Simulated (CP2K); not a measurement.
# C2H6O2Si (SMILES O=C[SiH2]CO) at GFN2-xTB

What is the vertical electron affinity of C2H6O2Si at GFN2-xTB? 

Program for the calculation: CP2K 2026.2.

3 further runs of the same task are left out: 3 set aside as unsound or not needed.

## 1. The molecule

C2H6O2Si has 11 atoms, charge 0, and is taken as a singlet. SMILES: `O=C[SiH2]CO`. Geometry: relaxed at GFN2-xTB. This is one conformer, not always the lowest.

Bond lengths: O1–C2 1.205 Å, C2–Si3 1.926 Å, Si3–C4 1.905 Å, C4–O5 1.421 Å, C2–H6 1.112 Å, Si3–H7 1.464 Å, Si3–H8 1.464 Å, C4–H9 1.097 Å, C4–H10 1.098 Å, O5–H11 0.964 Å. Some angles: O1–C2–Si3 124.2°, C2–Si3–C4 107.6°, Si3–C4–O5 106.0°, O1–C2–H6 118.9°, Si3–C2–H6 116.9°, C2–Si3–H7 107.5°, C2–Si3–H8 107.5°, C4–Si3–H7 111.5°, C4–Si3–H8 111.4°, Si3–C4–H9 111.4°.

## 2. Energy and forces at GFN2-xTB

Contents of qs.inp:

```
&GLOBAL
  PROJECT_NAME qs
  RUN_TYPE ENERGY_FORCE
  PRINT_LEVEL MEDIUM
&END

&FORCE_EVAL
  METHOD QUICKSTEP
  &DFT
    &QS
      METHOD XTB
      EPS_DEFAULT 1.0E-10
      &XTB
        GFN_TYPE TBLITE
        &TBLITE
          METHOD GFN2
        &END
        CHECK_ATOMIC_CHARGES F
      &END
    &END
    &POISSON
      PERIODIC NONE
      POISSON_SOLVER ANALYTIC
    &END
    ! SCF settings
    &SCF
      SCF_GUESS ATOMIC
      EPS_SCF 1.0E-07
      MAX_SCF 150
      ADDED_MOS 8
      &DIAGONALIZATION
        ALGORITHM STANDARD
      &END
      &MIXING
        METHOD DIRECT_P_MIXING
        ALPHA 0.4
      &END
    &END
    &PRINT
      &MOMENTS
        PERIODIC F
        REFERENCE COM
        MAX_MOMENT 1
      &END
      &MO ON
        ENERGIES T
        OCCUPATION_NUMBERS T
        NDIGITS 6
        &EACH
          QS_SCF 0
        &END
        ADD_LAST NUMERIC
      &END
      &HIRSHFELD OFF
      &END
    &END
  &END
  &SUBSYS
    ! box in angstrom
    &CELL
      ABC 13.4 15.9 12.8
      PERIODIC NONE
    &END
    &COORD
      O     -1.112420     2.251460     0.365370
      C      0.022970     2.051520     0.014910
      Si     0.786490     0.300740    -0.231670
      C     -0.568150    -0.979210     0.160790
      O      0.027950    -2.254150    -0.034180
      H      0.685190     2.922260    -0.183100
      H      1.919390     0.180650     0.688300
      H      1.226430     0.204440    -1.624920
      H     -1.437820    -0.857540    -0.497490
      H     -0.928820    -0.878120     1.192400
      H     -0.621210    -2.942050     0.149590
    &END
    &TOPOLOGY
      &CENTER_COORDINATES
      &END
    &END
  &END
  ! extra output
  &PRINT
    &FORCES ON
    &END
  &END
&END
```

Started as:

```sh
$ OMP_NUM_THREADS=1 cp2k.psmp -i qs.inp -o qs.out
```

Standard output (excerpt; [...] marks lines left out):

```text
CP2K| version string:                                       CP2K version 2026.2
[...]
 GLOBAL| Method name                                                        CP2K
[...]
 GLOBAL| Run type                                                   ENERGY_FORCE
[...]
                             - Atoms:                                         11
[...]
                             - Spherical basis functions:                     31
[...]
 Number of electrons:                                                         30
[...]
  *** SCF run converged in    21 steps ***
[...]
  Fermi energy:                                                -0.32007637769641
[...]
 TB_DIPOLE| Moment [Debye]          1.56188667      -1.01165710      -0.49149744
 TB_DIPOLE| Derivative [a.u.]       0.00000000       0.00000000       0.00000000
[...]
 ENERGY| Total FORCE_EVAL ( QS ) energy [hartree]            -17.134630493526686
 FORCES| Atomic forces [hartree/bohr]
 FORCES|   Atom     x               y               z               |f|
 FORCES|      1  1.48441994E-04  5.52954582E-05 -4.15392916E-05   1.63762407E-04
 FORCES|      2 -1.89016127E-04 -1.16301451E-04  3.08245577E-05   2.24060878E-04
 FORCES|      3 -5.48286811E-06 -3.56837789E-05  2.61533963E-05   4.45801981E-05
 FORCES|      4  9.66994093E-05  4.80371128E-05 -1.02295874E-05   1.08457293E-04
 FORCES|      5 -8.46017083E-05 -7.17687048E-05  6.78417731E-07   1.10944384E-04
 FORCES|      6  3.51437439E-05  4.13748879E-05  1.32191571E-05   5.58722668E-05
 FORCES|      7 -2.78462624E-05  1.76319842E-05  7.39394520E-06   3.37782714E-05
 FORCES|      8 -2.05202305E-05  1.29821476E-05 -2.34648804E-05   3.37670938E-05
 FORCES|      9  1.01937318E-05 -6.77900967E-06  6.49559570E-05   6.60994969E-05
 FORCES|     10 -3.95401497E-05 -1.00562593E-05 -6.97910829E-05   8.08414933E-05
 FORCES|     11  7.65284667E-05  6.52676128E-05  1.79941127E-06   1.00596746E-04
 FORCES| Sum     1.08433770E-16 -1.21186698E-16 -3.34882946E-17
 FORCES| Total atomic force                                       1.66028805E-16
[...]
```

Run time: 0.51 s. Hardware: 1 thread of Arm Neoverse N1, shared host; peak memory 0.14 GiB.

## 3. The doublet anion at the same level

Contents of mol.inp:

```
&GLOBAL
  PROJECT_NAME mol
  RUN_TYPE ENERGY_FORCE
  PRINT_LEVEL MEDIUM
&END
&FORCE_EVAL
  METHOD QUICKSTEP
  &DFT
    CHARGE -1
    MULTIPLICITY 2
    UKS T
    # Quickstep
    &QS
      METHOD XTB
      EPS_DEFAULT 1.0E-10
      &XTB
        GFN_TYPE TBLITE
        &TBLITE
          METHOD GFN2
        &END
        CHECK_ATOMIC_CHARGES F
      &END
    &END
    &POISSON
      PERIODIC NONE
      POISSON_SOLVER ANALYTIC
    &END
    # SCF settings
    &SCF
      SCF_GUESS ATOMIC
      EPS_SCF 1.0E-07
      MAX_SCF 150
      ADDED_MOS 2
      &DIAGONALIZATION
        ALGORITHM STANDARD
      &END
      &MIXING
        METHOD DIRECT_P_MIXING
        ALPHA 0.4
      &END
      &SMEAR ON
        METHOD FERMI_DIRAC
        ELECTRONIC_TEMPERATURE [K] 300
      &END
    &END
    &PRINT
      &MOMENTS
        PERIODIC F
        REFERENCE COM
        MAX_MOMENT 1
      &END
      &MO ON
        ENERGIES T
        OCCUPATION_NUMBERS T
        NDIGITS 6
        &EACH
          QS_SCF 0
        &END
        ADD_LAST NUMERIC
      &END
      &HIRSHFELD OFF
      &END
    &END
  &END
  # atoms, cell and kinds
  &SUBSYS
    # vacuum box
    &CELL
      ABC [angstrom] 13.4 15.9 12.8
      PERIODIC NONE
    &END
    &COORD
      O     -1.112420     2.251460     0.365370
      C      0.022970     2.051520     0.014910
      Si     0.786490     0.300740    -0.231670
      C     -0.568150    -0.979210     0.160790
      O      0.027950    -2.254150    -0.034180
      H      0.685190     2.922260    -0.183100
      H      1.919390     0.180650     0.688300
      H      1.226430     0.204440    -1.624920
      H     -1.437820    -0.857540    -0.497490
      H     -0.928820    -0.878120     1.192400
      H     -0.621210    -2.942050     0.149590
    &END
    &TOPOLOGY
      &CENTER_COORDINATES
      &END
    &END
  &END
  # extra output
  &PRINT
    &FORCES ON
    &END
  &END
&END
```

Started as:

```sh
$ OMP_NUM_THREADS=1 cp2k.psmp -i mol.inp > mol.out 2>&1
```

Standard output (excerpt; [...] marks lines left out):

```text
CP2K| version string:                                       CP2K version 2026.2
[...]
 GLOBAL| Method name                                                        CP2K
[...]
 GLOBAL| Run type                                                   ENERGY_FORCE
[...]
                             - Atoms:                                         11
[...]
                             - Spherical basis functions:                     31
[...]
 Number of electrons:                                                         16
[...]
  *** SCF run converged in    25 steps ***
[...]
  Fermi energy:                                                -0.01984901418843
[...]
 TB_DIPOLE| Moment [Debye]          1.20718034      -4.31395355      -0.41826368
 TB_DIPOLE| Derivative [a.u.]       0.00000000       0.00000000       0.00000000
[...]
 ENERGY| Total FORCE_EVAL ( QS ) energy [hartree]            -17.290114695439510
 FORCES| Atomic forces [hartree/bohr]
 FORCES|   Atom     x               y               z               |f|
 FORCES|      1 -1.07423102E-01  2.59725539E-02  3.32651880E-02   1.15416069E-01
 FORCES|      2  9.81527120E-02 -5.69002679E-02 -3.07537725E-02   1.17547394E-01
 FORCES|      3 -2.39165333E-02  5.68192605E-02  7.54600883E-03   6.21077384E-02
 FORCES|      4  4.27870139E-03  4.02008900E-03 -1.16025847E-03   5.98453013E-03
 FORCES|      5 -1.66618268E-04 -8.67800043E-03 -6.81472168E-05   8.67986734E-03
 FORCES|      6  8.50288929E-03  3.78768637E-03 -2.56901180E-03   9.65637178E-03
 FORCES|      7  1.08167036E-02 -1.18128979E-02  8.32126112E-04   1.60386429E-02
 FORCES|      8  8.55840012E-03 -1.15574186E-02 -6.74478305E-03   1.58843393E-02
 FORCES|      9  1.71437992E-03 -3.23365885E-04  7.85974743E-04   1.91348381E-03
 FORCES|     10  9.66834734E-04 -3.15480685E-04 -1.58778414E-03   1.88556516E-03
 FORCES|     11 -1.48436776E-03 -1.01215832E-03  4.54459407E-04   1.85319871E-03
 FORCES| Sum     3.34801631E-16 -3.70797143E-17 -1.55528802E-16
 FORCES| Total atomic force                                       3.71020546E-16
[...]
```

Run time: 0.61 s. Hardware: 1 thread of Arm Neoverse N1, shared host; peak memory 0.14 GiB.

## 4. Results

Level: GFN2-xTB.

| quantity | value |
| --- | --- |
| singlet C2H6O2Si: total energy | -17.13463 Eh |
| singlet C2H6O2Si: dipole moment (from atomic charges alone) | 1.92 D |
| singlet C2H6O2Si: HOMO energy | -10.31 eV |
| singlet C2H6O2Si: LUMO energy | -7.81 eV |
| singlet C2H6O2Si: HOMO–LUMO gap | 2.49 eV |
| singlet C2H6O2Si: largest force on an atom | 0.012 eV/Å |
| doublet anion: total energy | -17.29011 Eh |
| doublet anion: HOMO energy (highest over α and β) | -0.74 eV |
| doublet anion: LUMO energy (lowest over α and β) | -0.34 eV |
| doublet anion: largest force on an atom | 6.045 eV/Å |
| vertical electron affinity (to the doublet anion) | 4.231 eV |

In words: At fixed nuclei the extra electron is bound by 4.23 eV (98 kcal/mol). A minimal valence basis can't be trusted even for the sign of an electron affinity. No empirical shift is applied, and without it xTB methods put this difference several eV too high. The dipole (singlet C2H6O2Si) comes from point charges on the atoms alone, without atomic dipoles, so it is partial.
